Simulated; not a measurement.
**As4 (arsenic tetramer): wB97X/cc-pVDZ**

What is the electronic atomisation energy of As4 (arsenic tetramer) at wB97X/cc-pVDZ? 

The results are computed with an electronic-structure code.

24 further runs of the same task are left out: 7 that didn't finish, 17 set aside as unsound or not needed. Runs told in other sessions of the task aren't counted.

## (1) The system as given

As4: 4 atoms, total charge 0, spin state singlet. As SMILES, `[As]12[As]3[As]1[As]23`. Geometry: relaxed at PBE0-D4/def2-TZVP.

Bond lengths: As1–As2 2.424 Å, As1–As3 2.424 Å, As2–As3 2.424 Å, As1–As4 2.424 Å, As2–As4 2.424 Å, As3–As4 2.424 Å. Some angles: As1–As2–As3 60.0°, As1–As2–As4 60.0°, As3–As2–As4 60.0°, As2–As1–As3 60.0°, As2–As1–As4 60.0°, As3–As1–As4 60.0°, As1–As3–As2 60.0°, As1–As3–As4 60.0°, As2–As3–As4 60.0°, As1–As4–As2 60.0°.

## (2) The energy at wB97X/cc-pVDZ

in.yaml

```yaml
crystal:
  periodic: [false, false, false]
  atoms:
    - symbol: As
      position_ang: [0.408230, -1.037610, 0.980150]
    - symbol: As
      position_ang: [-0.244980, 1.281220, 0.708840]
    - symbol: As
      position_ang: [-1.243230, -0.430680, -0.687660]
    - symbol: As
      position_ang: [1.079970, 0.187070, -1.001320]
basis:
  gaussian: {orbitals: cc-pVDZ}
magnetization: {spin_polarized: false, initial_magnetization: 0}
accuracy: high
hamiltonian: {xc: {name: wB97X}}
output: {orbitals: {seedname: orbitals}}
```

The run is started by

```sh
$ dft run in.yaml --threads 1 --pin off --max-ram 3480MiB --events-out events.jsonl --progress --plain --runs-dir runs
```

Output:

```text
Warning: RAYON_NUM_THREADS=1 ignored (pool sized by the plan → 1); use --threads N
Functional definition: wB97X
  name "wB97X"
  parameter omega = 0.3/bohr
  parameter cx = 0.157706
  parameter cx1 = 0.726479
  parameter cx2 = 1.04760
  parameter cx3 = -5.70635
  parameter cx4 = 13.2794
  parameter css1 = -4.33879
  parameter css2 = 18.2308
  parameter css3 = -31.7430
  parameter css4 = 17.2901
  parameter cos1 = 2.37031
  parameter cos2 = -11.3995
  parameter cos3 = 6.58405
  parameter cos4 = -3.78132
  exchange = spin_sum(e_x_unif_sr(omega)*poly(b97_u_x, 1 - cx, cx1, cx2, cx3, cx4)) + cx*exact_x_sr(omega)
      + exact_x_lr(omega)
  correlation = spin_sum(e_c_pw_same_spin*poly(b97_u_same, 1, css1, css2, css3, css4))
      + integral(e_c_pw_opposite_spin*poly(b97_u_opposite, 1, cos1, cos2, cos3, cos4))
2312 factors; integrals over basis functions are off by at most 4.5e-9 eV
366 factors; integrals over basis functions are off by at most 1.7e-9 eV
mean field evaluation 1: about -243368.2801 eV, gradient 7.5e0 eV
mean field evaluation 2: about -243368.4879 eV, gradient 4.4e0 eV
mean field evaluation 4: about -243368.5607 eV, gradient 2.0e-1 eV
mean field evaluation 8: about -243368.6476 eV, gradient 1.1e-3 eV
mean field evaluation 16: about -243368.6476 eV, gradient 1.0e-7 eV
mean field -243368.64757820 eV, -8943.6328373047 hartree, gradient 3.6e-8 eV, S^2 0.000000; 0 other end points of the search recorded, 0 dependent functions left out
reference -243368.64757615 eV, -8943.6328372295 hartree; 66, 66 occupied and 42, 42 virtual orbitals, 2312 factors
Total energy: -243368.64757615 eV, -8943.6328372295 hartree
```

Wall time 29 s (1 thread of Intel Xeon Platinum 8559C (Emerald Rapids), shared host); peak memory 0.91 GiB.

## (3) The As atom

molecule.yaml

```yaml
crystal:
  periodic: [false, false, false]
  atoms:
    - {symbol: As, position_ang: [0.000000, 0.000000, 0.000000]}
basis:
  gaussian: {orbitals: cc-pVDZ}
magnetization: {spin_polarized: true, initial_magnetization: 3}
hamiltonian: {xc: {name: wB97X}}
accuracy: high
```

Run the same way, it converges to -2235.81090 Eh (log not shown).

## (4) Outcome

Level: wB97X/cc-pVDZ.

```
                     quantity           value
       molecule: total energy  -8943.63284 Eh
        molecule: HOMO energy        -8.96 eV
        molecule: LUMO energy         1.04 eV
      molecule: HOMO–LUMO gap        10.00 eV
        As atom: total energy  -2235.81090 Eh
                As atom: ⟨S²⟩           3.751
electronic atomisation energy       10.591 eV
```

**Reading.** Taking the molecule apart into free atoms costs 10.59 eV (1022 kJ/mol), before zero-point energy and without spin-orbit coupling.
